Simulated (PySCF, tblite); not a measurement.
# C₅H₄BBrO₂: geometry, infrared bands and NMR shifts

Aim: predict the infrared bands and NMR shifts of C₅H₄BBrO₂ (`C#C[C@]1(Br)C=C1B(O)O`).

Computed with tblite 0.8.0 and PySCF 2.14.0, with density-fitted response routines of our own, on a single molecule in the gas phase. Atoms count from 0, in the outputs and in this text.

### 1 The molecule as given

13 atoms, charge 0, multiplicity 1; geometry from: force field or distance geometry start.

Bonds of the start (Å): C0–C1 1.24, C1–C2 1.45, C2–Br3 1.92, C2–C4 1.50, C4–C5 1.34, C5–B6 1.57, B6–O7 1.48, B6–O8 1.47, C5–C2 1.49, C0–H9 1.05, C4–H10 1.09, O7–H11 1.01, O8–H12 0.96.

### 2 Relaxing the molecule with GFN2-xTB

Job settings and geometry (Å):

```
{"job": {"kind": "relax", "xc": "GFN2-xTB", "basis": "xTB"}, "charge": 0, "multiplicity": 1}
C      3.081200    -0.624000     0.828900
C      2.028700    -0.660500     0.182500
C      0.789600    -0.733700    -0.560900
Br     0.364400    -2.340600    -1.523200
C      0.467900     0.490800    -1.363800
C     -0.288700     0.255300    -0.279000
B     -1.484800     0.856400     0.537600
O     -1.594500     0.506700     1.972700
O     -2.769800     1.133900    -0.121300
H      3.982900    -0.581700     1.373800
H      0.719500     1.087700    -2.235100
H     -2.490900     0.056400     2.059600
H     -2.809800     0.553700    -0.889700
```

On the command line:

```sh
$ OMP_NUM_THREADS=1 python probes_run.py task.json out
```

This one command runs all jobs of the session in turn.

The log of the run:

```text
step      E/eV     max force
  0    -709.26262    3.562
  1    -709.55825    8.982
  2    -709.98928    2.484
  3    -710.12068    1.744
  4    -710.20266    0.934
  5    -710.30871    1.241
  6    -710.43338    0.838
  7    -710.52182    0.960
  8    -710.61084    0.756
  9    -710.67863    0.671
 10    -710.71468    0.443
 11    -710.72804    0.648
 12    -710.74321    0.289
 13    -710.75160    0.255
 14    -710.75881    0.211
 15    -710.76490    0.188
 16    -710.76902    0.131
 17    -710.77057    0.114
 18    -710.77157    0.104
 19    -710.77265    0.092
 20    -710.77379    0.091
 21    -710.77487    0.088
 22    -710.77586    0.086
 23    -710.77693    0.094
 24    -710.77805    0.076
 25    -710.77906    0.082
 26    -710.77986    0.064
 27    -710.78043    0.064
 28    -710.78089    0.054
 29    -710.78137    0.080
 30    -710.78198    0.099
 31    -710.78269    0.090
 32    -710.78335    0.059
 33    -710.78380    0.045
 34    -710.78405    0.033
 35    -710.78424    0.035
 36    -710.78439    0.028
 37    -710.78451    0.030
 38    -710.78463    0.029
 39    -710.78479    0.040
 40    -710.78494    0.041
 41    -710.78506    0.024
 42    -710.78513    0.021
 43    -710.78520    0.020
 44    -710.78526    0.022
 45    -710.78533    0.019
 46    -710.78540    0.023
 47    -710.78550    0.029
 48    -710.78564    0.036
 49    -710.78580    0.038
 50    -710.78595    0.024
 51    -710.78607    0.030
 52    -710.78619    0.031
 53    -710.78635    0.042
 54    -710.78654    0.039
 55    -710.78671    0.037
 56    -710.78685    0.037
 57    -710.78700    0.034
 58    -710.78714    0.038
 59    -710.78721    0.022
 60    -710.78724    0.014
 61    -710.78726    0.012
 62    -710.78728    0.016
 63    -710.78731    0.019
 64    -710.78734    0.014
 65    -710.78736    0.015
 66    -710.78739    0.015
 67    -710.78743    0.023
 68    -710.78747    0.025
 69    -710.78751    0.016
 70    -710.78753    0.008
```

Hardware: 1 thread of Arm Neoverse N1, shared host.

The steps of the relaxation: (not every step is listed)

```
step  energy from step 0 (eV)  largest force (eV/Å)
   0                   0.0000                3.5619
   1                  -0.2956                8.9818
   2                  -0.7267                2.4841
   3                  -0.8581                1.7440
   4                  -0.9400                0.9343
   5                  -1.0461                1.2412
   6                  -1.1708                0.8385
   7                  -1.2592                0.9600
   8                  -1.3482                0.7556
  13                  -1.4890                0.2549
  18                  -1.5090                0.1038
  23                  -1.5143                0.0942
  28                  -1.5183                0.0542
  33                  -1.5212                0.0448
  38                  -1.5220                0.0292
  43                  -1.5226                0.0201
  48                  -1.5230                0.0360
  53                  -1.5237                0.0417
  58                  -1.5245                0.0377
  63                  -1.5247                0.0188
  65                  -1.5247                0.0145
  66                  -1.5248                0.0148
  67                  -1.5248                0.0226
  68                  -1.5249                0.0250
  69                  -1.5249                0.0158
  70                  -1.5249                0.0081
```

Distances of close pairs at the start and the end, largest changes first:

```
  bond  before (Å)  after (Å)  change (Å)
 B6–O7       1.481      1.341      -0.140
 B6–O8       1.471      1.357      -0.114
C2–Br3       1.921      2.006      +0.085
O7–H11       1.007      0.958      -0.049
 C0–C1       1.236      1.199      -0.037
 C4–C5       1.343      1.314      -0.030
 C1–C2       1.447      1.418      -0.029
 C2–C4       1.499      1.476      -0.024
```

The final coordinates are the input of the step that follows.

### 3 Harmonic vibrations with GFN2-xTB

Job settings and geometry (Å):

```
{"job": {"kind": "ir", "xc": "GFN2-xTB", "basis": "xTB"}, "charge": 0, "multiplicity": 1}
C      2.992287    -0.673512     0.883592
C      2.012737    -0.610034     0.195158
C      0.868374    -0.589871    -0.641990
Br     0.527753    -2.404224    -1.425928
C      0.429901     0.577940    -1.430109
C     -0.339583     0.280725    -0.407493
B     -1.599429     0.476384     0.483919
O     -1.459524     0.337799     1.810672
O     -2.811455     0.784983    -0.041472
H      3.842885    -0.701675     1.495946
H      0.671539     1.189151    -2.264575
H     -2.263959     0.462978     2.315282
H     -2.875914     0.869843    -0.990728
```

The log of the run:

```text
mode    cm-1     km/mol
  1      -9.5      2.21
  2      56.7      1.40
  3      76.4      0.03
  4     117.4      0.64
  5     181.8      0.41
  6     256.3      2.19
  7     311.1      2.29
  8     320.2      3.38
  9     349.4      5.27
 10     396.0      7.59
 11     470.9      4.54
 12     534.9      4.95
 13     538.6     72.87
 14     575.8     22.95
 15     610.5     32.34
 16     632.4    275.11
 17     662.0     12.03
 18     682.4     22.95
 19     701.5     21.52
 20     869.1     68.00
 21     924.6     14.67
 22     937.7    133.43
 23     949.3    147.72
 24     961.2     51.60
 25    1219.3    453.51
 26    1257.0     64.80
 27    1310.8    335.38
 28    1805.2     77.75
 29    2265.9      1.73
 30    3233.6      0.89
 31    3401.3     10.50
 32    3617.8     32.07
 33    3657.3     21.15
```

The strongest bands and the atoms that carry them (share of the mass-weighted mode):

```
cm⁻¹  km/mol                                  atoms
 539    72.9                               H12 84 %
 632   275.1             H11 70 %, B6 14 %, O7 11 %
 869    68.0             C2 38 %, H10 29 %, C5 13 %
 938   133.4            H11 37 %, H12 37 %, O8 12 %
 949   147.7  H11 26 %, H12 23 %, O7 22 %, H10 10 %
1219   453.5                       B6 58 %, O8 15 %
1311   335.4                       B6 69 %, O7 19 %
1805    77.8                       C5 56 %, C4 33 %
```

### 4 Nuclear shieldings: PBE0/pcSseg-1

The job, as its differences from that of step 3:

```diff
@@ -1,2 +1,2 @@
-{"job": {"kind": "ir", "xc": "GFN2-xTB", "basis": "xTB"}, "charge": 0, "multiplicity": 1}
+{"job": {"kind": "nmr", "xc": "PBE0", "basis": "pcSseg-1"}, "charge": 0, "multiplicity": 1}
 C      2.992287    -0.673512     0.883592
```

With the program's defaults for keys left out, this is: GIAO PBE0/pcSseg-1 NMR shielding, non-relativistic, gas phase.

The log of the run:

```text
coarse grid: 58664 points
cycle   1  E = -2941.1584371756  dE =  4.188e-01  |g| = 1.117e+00  |ddm| = 3.785e+00
cycle   2  E = -2941.0256149918  dE =  1.328e-01  |g| = 1.285e+00  |ddm| = 1.746e+00
cycle   3  E = -2941.3056835044  dE = -2.801e-01  |g| = 2.645e-01  |ddm| = 1.198e+00
cycle   4  E = -2941.3149804632  dE = -9.297e-03  |g| = 1.445e-01  |ddm| = 3.171e-01
cycle   5  E = -2941.3198544506  dE = -4.874e-03  |g| = 3.307e-02  |ddm| = 1.326e-01
cycle   6  E = -2941.3200784481  dE = -2.240e-04  |g| = 6.804e-03  |ddm| = 2.820e-02
cycle   7  E = -2941.3200893989  dE = -1.095e-05  |g| = 2.205e-03  |ddm| = 1.196e-02
cycle   8  E = -2941.3200904211  dE = -1.022e-06  |g| = 9.922e-04  |ddm| = 3.084e-03
final grid: 124232 points
cycle   9  E = -2941.3201382843  dE =  5.129e-07  |g| = 1.782e-03  |ddm| = 3.224e-03
cycle  10  E = -2941.3201363079  dE =  1.976e-06  |g| = 3.358e-03  |ddm| = 4.469e-03
cycle  11  E = -2941.3201390521  dE = -2.744e-06  |g| = 1.856e-04  |ddm| = 2.875e-03
cycle  12  E = -2941.3201390604  dE = -8.325e-09  |g| = 3.416e-05  |ddm| = 2.347e-04
cycle  13  E = -2941.3201390606  dE = -2.096e-10  |g| = 1.246e-05  |ddm| = 3.470e-05
converged SCF energy = -2941.3201390606

GIAO shielding tensors (ppm)
atom      isotropic    diamagn.    paramagn.     s11        s22        s33       span
  0 C      108.558     258.130    -149.572     42.309     56.112    227.252    184.943
  1 C       96.039     251.480    -155.441    -11.049     -0.442    299.607    310.656
  2 C      141.272     240.911     -99.639     91.118    101.677    231.019    139.901
  3 Br    1704.040    3121.360   -1417.320    657.287   1464.287   2990.547   2333.260
  4 C       45.264     256.566    -211.302    -92.242     58.296    169.737    261.979
  5 C       47.519     253.342    -205.823    -85.034     47.447    180.144    265.178
  6 B       77.135     193.304    -116.168     56.056     78.320     97.030     40.974
  7 O      214.570     385.879    -171.310    107.409    249.833    286.468    179.059
  8 O      203.633     383.987    -180.354     91.059    251.817    268.024    176.965
  9 H       29.639      33.724      -4.085     24.547     25.327     39.044     14.497
 10 H       23.699      32.832      -9.133     20.773     24.676     25.647      4.875
 11 H       27.008      28.211      -1.203     21.166     22.823     37.034     15.868
 12 H       27.109      30.880      -3.770     21.273     24.758     35.296     14.023
```

It took 79 s on 1 thread of Arm Neoverse N1, shared host; peak memory 1 GiB.

The references, computed at this level on geometries of the same kind, shield at (ppm): 1H TMS 31.72, 13C TMS 186.9, 17O H2O 336.1, 11B BF3·OEt2 100.1, 79Br HBr 2622. Their shielding less the atom's gives the shift. The references are single molecules in the gas phase, so shifts against H2O, NH3, PH3, H3PO4 or CFCl3 are not on the usual liquid scales and can be off by tens of ppm. Atoms listed in one row are averaged.

| atoms | environment | σ (ppm) | δ (ppm) | δ scaled to CDCl3 |
| --- | --- | --- | --- | --- |
| C4 | alkene CH | 45.3 | 141.7 | 136.3 |
| C5 | fully substituted alkene carbon | 47.5 | 139.4 | 134.1 |
| C1 | alkyne carbon | 96.0 | 90.9 | 86.8 |
| C0 | terminal alkyne carbon | 108.6 | 78.4 | 74.6 |
| C2 | three-membered-ring carbon bearing a halogen | 141.3 | 45.7 | 27.8 |
| H10 | hydrogen on an alkene CH | 23.70 | 8.02 | 7.66 |
| H11, H12 | hydrogen on an oxygen bonded to B | 27.06 | 4.66 | – |
| H9 | hydrogen on a terminal alkyne carbon | 29.64 | 2.08 | 2.06 |
| Br3 | bromine bonded to C | 1704 | 918 | – |
| B6 | boron bonded to C, 2 O | 77.1 | 22.9 | – |
| O7, O8 | oxygen bonded to B, H | 209.1 | 127.0 | – |

The scaled column applies a straight-line fit of computed shieldings to shifts measured in CDCl3, with any fitted terms for Cl, Br or S neighbours (root-mean-square error 0.16 ppm for H, 1.9 ppm for C).

The run also stored atomic charges by several schemes (e):

```csv
atoms,Mulliken,IAO,Hirshfeld,ESP fit
C0,-0.33,-0.22,-0.10,-0.60
C1,0.57,-0.04,-0.06,0.33
C2,-0.45,0.00,0.02,-0.13
Br3,-0.14,-0.12,-0.10,-0.12
C4,0.02,-0.10,-0.02,-0.14
C5,-0.07,-0.10,-0.06,-0.17
B6,0.55,0.50,0.26,0.73
"O7, O8",-0.39,-0.54,-0.25,-0.68
```

Mayer bond orders: C0–C1 2.39, C1–C2 0.81, C2–Br3 1.05, C2–C4 1.00, C4–C5 1.58, C5–B6 0.88, B6–O7 1.30, B6–O8 1.23, C5–C2 0.94.

Ring of atoms C2, C4, C5: NICS(0) -30.1, NICS(1) -7.9, NICS(1)zz -15.9 ppm (means of both faces; NICS(1) differs between them: -9.5 and -6.3).

The two faces differ (NICS(1)zz -18.6 and -13.1 ppm).

In rings of three or four atoms NICS is ruled by the nearby σ bonds, so it says little on aromaticity.

The fields below are evaluated on a grid from the run's orbitals.

Frontier orbitals at PBE0/pcSseg-1, with the share of their density that lies nearest to each atom:

```csv
orbital,energy (eV),lies on
HOMO,-7.26,"Br3 40 %; C0 17 %; C1, C2 about 10 % each"
LUMO,-1.43,"C4, C5 about 27 % each; B6 16 %; H10 7 %"
```

ELF in a plane through or near 9 of the atoms.

Ten even steps from '0' (0.00) to '9' (0.99):
```
0000000000000000000000000000
0000000000000000000000000000
0000000000000000000000000000
0000000000000001002400000000
0000000000000025447860000000
0001798433200058879960000000
0004999766410037647510000000
0004999358630002786001100000
0001586638740122222467400000
0000147781463668535778510000
0000146874865633936657300000
0000014444666554512896000000
0000001111588388401998000000
0000000000256467300686000000
0000000000025654200000000000
0000000000001221000000000000
0000000000000000000000000000
0000000000000000000000000000
0000000000000000000000000000
0000000000000000000000000000
```
The map spans 13.0 Å across and 9.8 Å up, centred on the molecule. Atoms in the plane (x, y in Å): C0 (-3.1, 0.9), C1 (-2.1, 0.2), C5 (0.4, -0.4), B6 (1.7, 0.5), O7 (1.5, 1.8), O8 (2.9, 0.0), H9 (-3.9, 1.5), H11 (2.3, 2.3), H12 (3.0, -1.0).

On the surface of density 0.002 e/bohr³ the electrostatic potential runs from -1.29 V near O7 to 2.56 V near H12.

### 5 Outcome

| quantity | value |
| --- | --- |
| strongest single infrared mode (GFN2-xTB) | 1219 cm⁻¹, 454 km/mol |
| zero-point energy (GFN2-xTB) | 48.4 kcal/mol |
| 13C shifts against TMS (PBE0/pcSseg-1) | 141.7, 139.4, 90.9, 78.4, 45.7 ppm |
| 1H shifts against TMS (PBE0/pcSseg-1, means over atoms taken as alike) | 8.02, 4.66, 2.08 ppm |
| 79Br shifts against HBr (PBE0/pcSseg-1) | 918 ppm |
| 11B shifts against BF3·OEt2 (PBE0/pcSseg-1) | 22.9 ppm |
| 17O shifts against H2O (PBE0/pcSseg-1, means over atoms taken as alike) | 127.0 ppm |
| surface potential, least and greatest | -1.29 V and 2.56 V |

Over 70 steps the energy fell by 1.525 eV; of the close pairs, B6–O7 changed most, 1.481 to 1.341 Å. The lowest mode is slightly imaginary (10i cm⁻¹), a soft motion within the noise of the Hessian, so the minimum is not strictly shown. The strongest single mode, at 1219 cm⁻¹, moves mainly B6. GFN2-xTB is a fitted tight-binding method: band positions and strengths are rough. Its intensities can rank the bands wrongly. C2 stands next to heavy halogen, whose spin-orbit shielding this run leaves out, so the computed shift lies too far downfield, most of all for carbon beside Br or I. At PBE0/pcSseg-1: Shielding is most anisotropic at Br3 (span 2333 ppm, paramagnetic term -1417 ppm). At PBE0/pcSseg-1, counted by nearest atom on the grid, the HOMO lies on Br3 40 %; C0 17 %, the LUMO on C4, C5 about 27 % each; B6 16 %. Spin-orbit coupling is left out, which matters for shieldings and couplings at and beside the heavy atoms.
